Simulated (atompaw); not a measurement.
# Pseudopotential generation for platinum: PAW (atompaw), PBEsol

Aim: build the potential from the settings below, then test how well it stands in for the atom: scattering, ghost states and the plane-wave cutoff that it needs.

Method: atompaw 4.2.0.5, PBEsol, scalar-relativistic.

### Step 1. The atom and the settings

The settings as typed:

```
element                 : platinum (Pt, Z = 78)
type                    : PAW
frozen core             : [Xe]
valence charge          : 24
reference configuration : 4f14 5d9 6s1 6p0
partial waves           : 6s (bound): rc 1.95 bohr; 6s channel at -0.1 Ry: rc 1.95 bohr; 6p (bound, empty): rc 3.00 bohr; 6p channel at 3.3 Ry: rc 3.00 bohr; 5d (bound): rc 1.70 bohr; 5d channel at 1.25 Ry: rc 1.70 bohr; 4f (bound): rc 0.75 bohr; 4f channel at -3.55 Ry: rc 0.75 bohr
local potential         : troulliermartins scheme with l = 4 at 0 Ry, radius 2.95 bohr
core correction         : smooth core density matched at 2.20 bohr
augmentation charge     : sinc compensation charge, radius 2.35 bohr; PAW radius 3.00 bohr; waves and projectors: custom rrkj vanderbiltortho
```

The outer shells as boxes (Hund's rule for the drawing; the calculation is spin-unpolarised):

```
[Xe] core
4f [↑↓][↑↓][↑↓][↑↓][↑↓][↑↓][↑↓]
5d [↑↓][↑↓][↑↓][↑↓][↑ ]
6s [↑ ]
6p [  ][  ][  ]
```

An earlier all-electron run gives the scale for the radii.

All-electron outer shells of the reference configuration (PBEsol, scalar-relativistic, ld1.x):

```json
{"shell": "5s", "level (eV)": "-101.88", "outermost node (bohr)": "0.49", "outermost maximum (bohr)": "0.87"}
{"shell": "4f", "level (eV)": "-70.14", "outermost node (bohr)": "–", "outermost maximum (bohr)": "0.38"}
{"shell": "5p", "level (eV)": "-56.04", "outermost node (bohr)": "0.53", "outermost maximum (bohr)": "0.98"}
{"shell": "5d", "level (eV)": "-6.17", "outermost node (bohr)": "0.57", "outermost maximum (bohr)": "1.26"}
{"shell": "6s", "level (eV)": "-5.70", "outermost node (bohr)": "1.14", "outermost maximum (bohr)": "2.38"}
{"shell": "6p", "level (eV)": "-0.78", "outermost node (bohr)": "1.36", "outermost maximum (bohr)": "3.60"}
```

### Step 2. The generation run

Pt.input reads:

```
Pt 78
GGA-PBESOL scalarrelativistic loggrid 2001 logderivrange -7 5 301
6 6 5 4 0 0
6 0 1
6 1 0
5 2 9
0 0 0
c
c
c
c
c
v
c
c
c
c
v
c
c
v
v
3
3.00 2.35 2.95 2.20
y
-0.1
n
y
3.3
n
y
1.25
n
y
-3.55
n
custom rrkj vanderbiltortho sinc
4 0 troulliermartins
1.95
1.95
3.00
3.00
1.70
1.70
0.75
0.75
PWSCFOUT
UPFDX 0.0125d0 UPFXMIN -7.d0 UPFZMESH 78.d0
END
```

Launch:

```
$ atompaw < Pt.input > Pt.log
```

The output, the file Pt (summary file):

```text
 Completed calculations for Pt (AE)

 Exchange-correlation type: GGA, Perdew-Burke-Ernzerhof modified (PBEsol)

 Radial integration grid is logarithmic 
 r0 =   8.7953405E-05 h =   6.8603656E-03   n =      2001 rmax =   8.0000000E+01

 Scalar relativistic calculation

 AEatom converged in  37 iterations
   nz     =  78.00
   delta  =       4.372274862743E-15

 All Electron Orbital energies:         
  n  l      occupancy      energy
  1  0      2.0000000E+00 -5.7631285E+03
  2  0      2.0000000E+00 -1.0124423E+03
  3  0      2.0000000E+00 -2.3780082E+02
  4  0      2.0000000E+00 -5.1074564E+01
  5  0      2.0000000E+00 -7.4881657E+00
  6  0      1.0000000E+00 -4.1877799E-01
  2  1      6.0000000E+00 -8.7742347E+02
  3  1      6.0000000E+00 -1.9849111E+02
  4  1      6.0000000E+00 -3.8184400E+01
  5  1      6.0000000E+00 -4.1189461E+00
  6  1      0.0000000E+00 -5.7213760E-02
  3  2      1.0000000E+01 -1.5587722E+02
  4  2      1.0000000E+01 -2.2540584E+01
  5  2      9.0000000E+00 -4.5329920E-01
  4  3      1.4000000E+01 -5.1551243E+00

 Total energy
   Total                    :   -36816.73028869364498

 ---
 Completed calculations for Pt (SC)

 Exchange-correlation type: GGA, Perdew-Burke-Ernzerhof modified (PBEsol)

 Radial integration grid is logarithmic 
 r0 =   8.7953405E-05 h =   6.8603656E-03   n =      2001 rmax =   8.0000000E+01

 Scalar relativistic calculation

 SCatom converged in   4 iterations
   nz     =  78.00
   delta  =       1.644775470529E-15

 Valence Electron Orbital energies:         
  n  l      occupancy      energy
   6  0      1.0000000E+00 -4.1877799E-01
   6  1      0.0000000E+00 -5.7213760E-02
   5  2      9.0000000E+00 -4.5329919E-01
   4  3      1.4000000E+01 -5.1551243E+00

 Total energy
   Total                    :   -36816.73028864209482
   Valence                  :    -1262.27564428702931

 PAW parameters: 
       lmax =            3
         rc =    3.0124201792724921     
        irc =         1523
   rc_shape =    2.3531678991492910     
    rc_vloc =    2.9510531249689875     
    rc_core =    2.2122648108358112     
   Vloc: Norm-conserving Troullier-Martins with l= 4;e=   0.0000E+00
   Projector type: RRKJ pseudization + Vanderbilt ortho.
   Sinc^2 compensation charge shape zeroed at   2.3532E+00

 Number of basis functions     8
 No.   n  nodes  l      Energy         Cp coeff         Occ
  1    6    5    0   -0.4187780E+00  0.4681719E+04  0.1000000E+01
  2  999    6    0   -0.1000000E+00  0.6805795E+03  0.0000000E+00
  3    6    4    1   -0.5721376E-01  0.2766071E+02  0.0000000E+00
  4  999    5    1    0.3300000E+01  0.7363109E+00  0.0000000E+00
  5    5    2    2   -0.4532992E+00  0.5445447E+02  0.9000000E+01
  6  999    3    2    0.1250000E+01  0.6917961E+02  0.0000000E+00
  7    4    0    3   -0.5155124E+01 -0.6594607E+00  0.1400000E+02
  8  999    1    3   -0.3550000E+01 -0.2202348E+04  0.0000000E+00

 Eigenvalues of overlap operator (in the basis of projectors):
    1        4.27879394E-01
    2        7.03161266E-01
    3        1.62451471E+00
    4        2.71320603E+00
    5        3.28946334E+01
    6        3.68238158E+02
    7        1.46531590E+04
    8        4.51103130E+04

 Orbital leakage outside PAW augmentation regions
   orb  is_core?  %out_of_sphere
   1 0    T           0.00
   2 0    T           0.00
   3 0    T           0.00
   4 0    T           0.00
   5 0    T           0.00
   6 0    F          39.79
   2 1    T           0.00
   3 1    T           0.00
   4 1    T           0.00
   5 1    T           0.05
   6 1    F          82.25
   3 2    T          -0.00
   4 2    T           0.00
   5 2    F           6.50
   4 3    F           0.00

 Summary of PAW energies
   Total valence energy     :  -1262.27564701707593
   Smooth energy            :    357.40689918545900
   One center               :  -1619.68254620253492
   Smooth kinetic           :    413.06427691648372
   Vloc energy              :    -34.34872553744452
   Smooth exch-corr         :    -29.30577244069668
   One-center xc            :   -668.75717586765825
```

It took 10 s on 1 thread of AMD EPYC 9R45, shared host.

All-electron and pseudo partial waves u(r) = r·R(r), from the program's wave files:

| r (bohr) | 6s AE | 6s PS |
| --- | --- | --- |
| 0.115 | -0.1127 | -0.0178 |
| 0.231 | 0.0617 | -0.0327 |
| 0.346 | 0.1897 | -0.0414 |
| 0.462 | 0.0249 | -0.0416 |
| 0.577 | -0.1778 | -0.0314 |
| 0.692 | -0.2900 | -0.0098 |
| 0.808 | -0.2974 | 0.0239 |
| 0.923 | -0.2281 | 0.0686 |
| 1.038 | -0.1159 | 0.1232 |
| 1.154 | 0.0139 | 0.1863 |
| 1.269 | 0.1420 | 0.2542 |
| 1.385 | 0.2602 | 0.3250 |
| 1.500 | 0.3620 | 0.3944 |
| 1.615 | 0.4467 | 0.4598 |
| 1.731 | 0.5152 | 0.5188 |
| 1.846 | 0.5677 | 0.5681 |
| 1.962 | 0.6066 | 0.6066 |
| 2.077 | 0.6333 | 0.6333 |
| 2.192 | 0.6497 | 0.6497 |
| 2.308 | 0.6576 | 0.6576 |
| 2.423 | 0.6583 | 0.6583 |
| 2.538 | 0.6533 | 0.6533 |
| 2.654 | 0.6433 | 0.6433 |
| 2.769 | 0.6297 | 0.6297 |
| 2.885 | 0.6129 | 0.6129 |
| 3.000 | 0.5940 | 0.5940 |

### Step 3. Scattering by logarithmic derivatives

Taken from the files of the generation run. The phase is arctan(r·u′/u) with u = r·R, unwrapped, with energies in Ry. A pole is an energy at which the radial function vanishes at the test radius. The pseudo phase is shifted by a multiple of π to meet the all-electron one at the reference energy. Levels narrower than the energy grid can be missing from the poles. The last column is the largest difference on the grid between −1 and +1 Ry.

```tsv
channel	radius (bohr)	reference (Ry)	poles AE	poles PS	window around the reference with phases within 0.05 rad (Ry)	largest difference near zero (rad)
s	3.01	-0.42	0.66	-1.94, 0.66	-1.9 to 3.2	0.000
p	3.01	-0.06	-4.09, 1.94	1.94	-4.0 to 4.5	0.002
d	3.01	-0.45	-0.27, 4.19	-0.27, 4.22	the whole range	0.000
f	3.01	-5.16	-5.14, 2.95	-5.14, 3.17	below 1.1	0.021
```

Phases (rad) along the scan:

| E (Ry) | f AE | f PS | d AE | d PS |
| --- | --- | --- | --- | --- |
| -7.00 | 1.452 | 1.452 | 1.446 | 1.446 |
| -6.52 | 1.448 | 1.448 | 1.442 | 1.442 |
| -6.04 | 1.444 | 1.444 | 1.437 | 1.437 |
| -5.56 | 1.440 | 1.440 | 1.431 | 1.431 |
| -5.08 | -1.707 | -1.707 | 1.425 | 1.425 |
| -4.60 | -1.713 | -1.713 | 1.417 | 1.417 |
| -4.12 | -1.720 | -1.720 | 1.408 | 1.408 |
| -3.64 | -1.727 | -1.727 | 1.398 | 1.398 |
| -3.16 | -1.736 | -1.736 | 1.385 | 1.385 |
| -2.68 | -1.747 | -1.747 | 1.369 | 1.369 |
| -2.20 | -1.760 | -1.760 | 1.346 | 1.346 |
| -1.72 | -1.776 | -1.776 | 1.312 | 1.312 |
| -1.24 | -1.797 | -1.796 | 1.248 | 1.248 |
| -0.76 | -1.825 | -1.825 | 0.984 | 0.984 |
| -0.28 | -1.867 | -1.866 | -1.561 | -1.561 |
| 0.20 | -1.936 | -1.933 | -1.798 | -1.798 |
| 0.68 | -2.073 | -2.063 | -1.944 | -1.944 |
| 1.16 | -2.469 | -2.416 | -2.210 | -2.210 |
| 1.64 | -3.744 | -3.571 | -3.046 | -3.046 |
| 2.12 | -4.424 | -4.350 | -4.103 | -4.102 |
| 2.60 | -4.630 | -4.583 | -4.439 | -4.439 |
| 3.08 | -4.739 | -4.697 | -4.573 | -4.572 |
| 3.56 | -4.829 | -4.781 | -4.648 | -4.646 |
| 4.04 | -4.949 | -4.876 | -4.699 | -4.697 |
| 4.52 | -5.225 | -5.063 | -4.740 | -4.737 |
| 5.00 | -6.495 | -6.044 | -4.779 | -4.774 |

### Step 4. Cutoff and ghost test in a Bessel basis

A separate test, outside the generator: the pseudo-atom's Hamiltonian at the reference potential is diagonalised in spherical Bessel functions j_l(qr) that vanish at 20 bohr, with q² up to the cutoff.

All-electron valence levels (Ry): 6s -0.4188, 6p -0.0572, 5d -0.4533, 4f -5.1551. The lowest levels of each channel (Ry) by cutoff; the last column sums, over occupied levels, occupation times the distance from the level at 400 Ry. A positive value at high cutoff is not a bound level.

| cutoff (Ry) | s #1 | s #2 | p #1 | d #1 | f #1 | Σ f·Δε (mRy) |
| --- | --- | --- | --- | --- | --- | --- |
| 8 | -1.4732 | -0.4104 | -0.0571 | 0.0403 | 0.1142 | 78210.8 |
| 25 | -1.9436 | -0.4187 | -0.0571 | -0.4190 | 0.1142 | 74068.5 |
| 50 | -1.9555 | -0.4188 | -0.0572 | -0.4530 | 0.1142 | 73762.5 |
| 100 | -1.9562 | -0.4188 | -0.0572 | -0.4533 | -0.9379 | 59029.5 |
| 180 | -1.9565 | -0.4188 | -0.0572 | -0.4533 | -4.9226 | 3243.7 |
| 400 | -1.9565 | -0.4188 | -0.0572 | -0.4533 | -5.1543 | 0.0 |

The sum stays within 10 mRy only somewhere over 300 Ry and within 1 mRy only somewhere over 300 Ry. The sum leaves out empty levels, which can need more. Ghost test: ghost state, bound below the all-electron valence or empty levels of the same l: s at -26.6 eV.

### Step 5. Results

| quantity | value |
| --- | --- |
| cutoffs for 10 and 1 mRy, occupied levels | over 300 Ry and over 300 Ry |
| bound ghosts | s at -26.62 eV |
| largest phase difference near zero energy, channels read | 0.021 rad |
| lowest eigenvalue of the overlap (Bessel basis) | 0.619 (s) |
| share of valence orbitals outside the PAW sphere | 6s 40 %, 6p 82 %, 5d 6 %, 4f 0 % |
| UPF file | written |

**Reading.** A bound ghost (s) makes it unfit for use: electrons can fall into a state that the atom doesn't have. By its cutoff, over 300 Ry for the looser tolerance, it is very hard. The slowest occupied level is 4f: taken alone it needs over 300 Ry to come within 1 mRy, against 40 Ry for 5d. Near zero energy the phases of the channels with partial waves agree within 0.021 rad. The pseudo curves have a pole with no partner nearby in the atom's: s at -1.94 Ry. 
